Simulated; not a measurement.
# C4H8O4: the cost of one run

Computed with an electronic-structure code (the levels named in each step, unless a step's input says otherwise).

## (1) The starting structure

Bond lengths: C1–C2 1.503 Å, C2–O3 1.217 Å, C2–O4 1.308 Å, C5–C6 1.503 Å, C6–O7 1.217 Å, C6–O8 1.308 Å, C1–H9 1.085 Å, C1–H10 1.088 Å, C1–H11 1.087 Å, O4–H12 1.006 Å, C5–H13 1.085 Å, C5–H14 1.087 Å, C5–H15 1.088 Å, O8–H16 1.006 Å. Angles (14 of 20 angles, heavy atoms first): C1–C2–O3 123.0°, C1–C2–O4 113.2°, O3–C2–O4 123.7°, C5–C6–O7 123.1°, C5–C6–O8 113.2°, O7–C6–O8 123.7°, C2–C1–H9 110.0°, C2–C1–H10 109.1°, C2–C1–H11 109.3°, C2–O4–H12 112.6°, C6–C5–H13 110.1°, C6–C5–H14 109.5°, C6–C5–H15 108.8°, C6–O8–H16 112.6°.

Coordinates:

```xyz
16

C     1.8177   -2.8775    0.3196
C     1.0234   -1.6098    0.1727
O    -0.1933   -1.5832    0.1913
O     1.7711   -0.5464    0.0254
C    -1.8172    2.8790   -0.3092
C    -1.0234    1.6099   -0.1725
O     0.1930    1.5803   -0.2087
O    -1.7713    0.5479   -0.0173
H     1.1488   -3.7279    0.4042
H     2.4438   -2.8043    1.2059
H     2.4690   -2.9947   -0.5431
H     1.2304    0.2966   -0.0709
H    -1.1511    3.7357   -0.3249
H    -2.5198    2.9573    0.5166
H    -2.3878    2.8376   -1.2343
H    -1.2311   -0.2962    0.0672
```

## (2) A rough first relaxation, PBE-D4/def2-SVP

This run stands in another session on the same molecule. It ended at:

```xyz
16

C     1.7920   -2.8496    0.3116
C     0.9884   -1.5811    0.1726
O    -0.2544   -1.5935    0.1980
O     1.7189   -0.4988    0.0294
C    -1.7919    2.8498   -0.3106
C    -0.9885    1.5821   -0.1638
O     0.2544    1.5946   -0.1879
O    -1.7189    0.4998   -0.0204
H     1.1194   -3.7193    0.4018
H     2.4455   -2.7792    1.2040
H     2.4591   -2.9683   -0.5651
H     1.1103    0.3409   -0.0573
H    -1.1209    3.7249   -0.3443
H    -2.5088    2.9422    0.5287
H    -2.3921    2.7995   -1.2413
H    -1.1102   -0.3398    0.0667
```

## (3) Relaxation, PBE0-D4/def2-TZVP

This run stands in another session on the same molecule. It ended at:

```xyz
16

C     1.7958   -2.8501    0.3135
C     0.9917   -1.5980    0.1774
O    -0.2310   -1.6012    0.1724
O     1.7202   -0.5185    0.0659
C    -1.7956    2.8505   -0.3117
C    -0.9915    1.5987   -0.1729
O     0.2313    1.6020   -0.1673
O    -1.7200    0.5193   -0.0608
H     1.1379   -3.7097    0.4080
H     2.4451   -2.7723    1.1875
H     2.4421   -2.9630   -0.5590
H     1.1339    0.2973   -0.0237
H    -1.1377    3.7114   -0.3937
H    -2.4537    2.9578    0.5525
H    -2.4328    2.7765   -1.1949
H    -1.1336   -0.2965    0.0291
```

## (4) Relaxation, PBE0-D4/def2-SVP

The input, input.yaml:

```yaml
crystal:
  periodic: [false, false, false]
  atoms:
    - { symbol: C, position_ang: [1.79583596, -2.85005367, 0.31348028] }
    - { symbol: C, position_ang: [0.99171909, -1.59799062, 0.17743947] }
    - { symbol: O, position_ang: [-0.2310339, -1.6012317, 0.17237682] }
    - { symbol: O, position_ang: [1.72024467, -0.51853524, 0.06592318] }
    - { symbol: C, position_ang: [-1.79556777, 2.85047387, -0.31166223] }
    - { symbol: C, position_ang: [-0.99146384, 1.59869604, -0.17293942] }
    - { symbol: O, position_ang: [0.23129403, 1.60199721, -0.16730706] }
    - { symbol: O, position_ang: [-1.719989, 0.5193049, -0.06084551] }
    - { symbol: H, position_ang: [1.13793392, -3.70967959, 0.40795986] }
    - { symbol: H, position_ang: [2.44512655, -2.77231618, 1.18749258] }
    - { symbol: H, position_ang: [2.44208424, -2.96297926, -0.5590494] }
    - { symbol: H, position_ang: [1.13385424, 0.29727325, -0.02372451] }
    - { symbol: H, position_ang: [-1.13771394, 3.71141008, -0.39369747] }
    - { symbol: H, position_ang: [-2.4537375, 2.95779474, 0.55250621] }
    - { symbol: H, position_ang: [-2.43282872, 2.77648894, -1.19490558] }
    - { symbol: H, position_ang: [-1.13359803, -0.29647276, 0.02907278] }
basis:
  gaussian: { orbitals: def2-SVP }
hamiltonian:
  xc: pbe0
  dispersion: d4
relax:
  f_tol: 0.004
  max_steps: 80
```

Started as:

```
dft run input.yaml --threads 4 --pin off --max-ram 10240MiB --backend cpu --events-out ev --progress --plain --runs-dir out
```

Q: Estimate wall time and peak memory on 4 threads of Intel Xeon Platinum 8259CL at 2.50GHz (Skylake/Cascade Lake), shared host.

About 25 s, with a peak of 0.46 GiB.
